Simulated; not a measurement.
# As2S: one candidate of a structure search, part 3 of 3

The task: take a trial cell of As2S to zero force and stress.

DFT PBE, scalar-relativistic, plane waves, PAW. Earlier steps stand in the parts before.

## Step 4: Another rough relaxation

The end of the coarse run is made exact in the group found at a tolerance of 0.06 Å and reduced to its primitive cell.

Contents of input.yaml:

```yaml
crystal:
  lattice:
    - [4.4804227497, 0.0, 0.0]
    - [-2.2402113749, 3.880159921, 0.0]
    - [0.0, 0.0, 3.2278152699]
  atoms:
    - { symbol: As, position: [0.3333333333, 0.6666666667, 0.5] }
    - { symbol: As, position: [0.6666666667, 0.3333333333, 0.5] }
    - { symbol: S, position: [0.0, 0.0, 0.0] }
basis:
  ecutwfc: 420
kpoints:
  mp_grid: { grid: [6, 6, 6] }
hamiltonian:
  xc: pbe
scf:
  occupations: { method: gaussian, width: 0.1 }
  lower_state_search: "off"
output:
  forces: true
  stress: true
  eigenvalues: true
relax:
  adjacent_minimum: "off"
  f_tol: 0.04
  max_steps: 70
  cell: { stress_tol: 0.4 }
```

Run with:

```bash
$ dft run input.yaml --threads 1 --pin off --max-ram 2560MiB --backend cpu --events-out ev --progress --plain --runs-dir out
```

The program printed, cut to the lines that bear on the results:

```text
[...]
relax step   3: F+E_penalty+E_count = -10612.77390746 eV  Δ(F+E_penalty+E_count) = +5.035e-5 eV  max|allowed force component| = 2.005e-17 eV/Å  Δτ_max = 0.0000 Å  P = +0.095 GPa  Ω = 55.660 Å³  stress off target by 1.24e-1 GPa  SCF on the basis re-selected at this cell (its energy is not [...]
SCF converged after 7 iterations
Free energy (F): -10612.773907 eV
[...]
E sigma→0 (E₀):  -10612.770334 eV
[...]
  cell:  # Å, volume = 55.6604 Å³
    - [4.517954843465784, 2.910940749023053e-11, 0.0]
    - [-2.258977421758101, 3.912663667577761, 0.0]
    - [0.0, 0.0, 3.1487025454251203]
  atoms:
    - { symbol: As, position: [0.3333333333333332, 0.6666666666666665, 0.49999999999999994] }
    - { symbol: As, position: [0.6666666666666665, 0.3333333333333333, 0.49999999999999994] }
    - { symbol: S, position: [9.552322537186325e-36, -7.106729754383529e-47, 0.0] }
```

Wall time 2 s (1 thread of AMD EPYC 9R45 (Zen 5), shared host); peak memory 0.41 GiB.

## Step 5: Relaxation on the finer mesh

The end of the coarse run is made exact in the group found at a tolerance of 0.06 Å and reduced to its primitive cell.

Contents of input.yaml:

```yaml
crystal:
  lattice:
    - [4.5179548435, 0.0, 0.0]
    - [-2.2589774217, 3.9126636676, 0.0]
    - [0.0, 0.0, 3.1487025454]
  atoms:
    - { symbol: As, position: [0.3333333333, 0.6666666667, 0.5] }
    - { symbol: As, position: [0.6666666667, 0.3333333333, 0.5] }
    - { symbol: S, position: [0.0, 0.0, 0.0] }
basis:
  ecutwfc: 420
kpoints:
  mp_grid: { grid: [12, 12, 14] }
hamiltonian:
  xc: pbe
scf:
  occupations: { method: gaussian, width: 0.1 }
output:
  forces: true
  stress: true
  eigenvalues: true
relax:
  adjacent_minimum: "off"
  f_tol: 0.01
  max_steps: 80
  cell: { stress_tol: 0.05 }
```

Run with:

```bash
$ dft run input.yaml --threads 1 --pin off --max-ram 2560MiB --backend cpu --events-out ev --progress --plain --runs-dir out
```

The program printed, cut to the lines that bear on the results:

```text
Warning: RAYON_NUM_THREADS=1 ignored (pool sized by the plan → 1); use --threads N
[...]
[... 4 set-up lines as earlier in the session ...]
[...]
Crystal: 3 atoms, lattice volume = 55.660 Å³
[...]
  cell:  # Å, volume = 56.2656 Å³
    - [4.505968079252317, -2.879089619684425e-11, 3.0385922689725503e-34]
    - [-2.2529840396012246, 3.9022828252886743, 1.690119054306701e-33]
    - [2.117688986193912e-34, 1.69415118895513e-33, 3.199895580475971]
  atoms:
    - { symbol: As, position: [0.3333333333333333, 0.6666666666666666, 0.5000000000000001] }
    - { symbol: As, position: [0.6666666666666666, 0.33333333333333337, 0.5000000000000001] }
    - { symbol: S, position: [-4.3410178244526206e-35, -2.0509578086503376e-35, -1.0215542595777704e-34] }
```

Run time: 14 s. Hardware: 1 thread of AMD EPYC 9R45 (Zen 5), shared host; peak memory 0.52 GiB.

Relaxation path:

```csv
step,E - E(step 1) (eV/cell),largest force component (eV/Å),pressure (GPa),volume (Å³)
1,0.0000,0.0000,0.38,55.66
2,-0.0029,0.0000,-0.21,56.33
3,-0.0030,0.0000,0.10,56.27
4,-0.0032,0.0000,0.00,56.27
5,-0.0033,0.0000,0.00,56.27
```

Step 1 is the start. Step 5 repeats the geometry before it on a plane-wave basis chosen anew for that cell, so its energy need not be comparable with the rows above.

|  | before | after | change |
| --- | --- | --- | --- |
| a (Å) | 4.518 | 4.506 | -0.3 % |
| b (Å) | 4.518 | 4.506 | -0.3 % |
| c (Å) | 3.149 | 3.200 | +1.6 % |
| volume (Å³/atom) | 18.55 | 18.76 | +1.1 % |
| shortest distance (Å) | 2.608 | 2.602 | -0.3 % |
| space group (0.01 Å) | P6/mmm | P6/mmm | same |

Forces and stress were held to the start's 24 operations: a distortion of lower symmetry was not tested.

## Step 6: Results

The summary covers parts 1 to 3. Changes of volume or cell count from the first structure of part 1.

| quantity | value |
| --- | --- |
| symmetry at the end (tolerance 0.05 Å) | space group P6/mmm (No. 191) |
| conventional cell | a = 4.506 Å, b = 4.506 Å, c = 3.200 Å, α = 90.00°, β = 90.00°, γ = 120.00° |
| volume | 18.76 Å³/atom |
| energy over the elements | +0.52 eV/atom |
| gap on the mesh | none (metal) |

**Reading.** The space group P6/mmm (No. 191) is kept, and the volume per atom shrinks by 14.1 % from the first guess. The formation energy is positive, so the separate elements lie lower. No finished test with a distortion of lower symmetry is shown, so the end may be a saddle point.
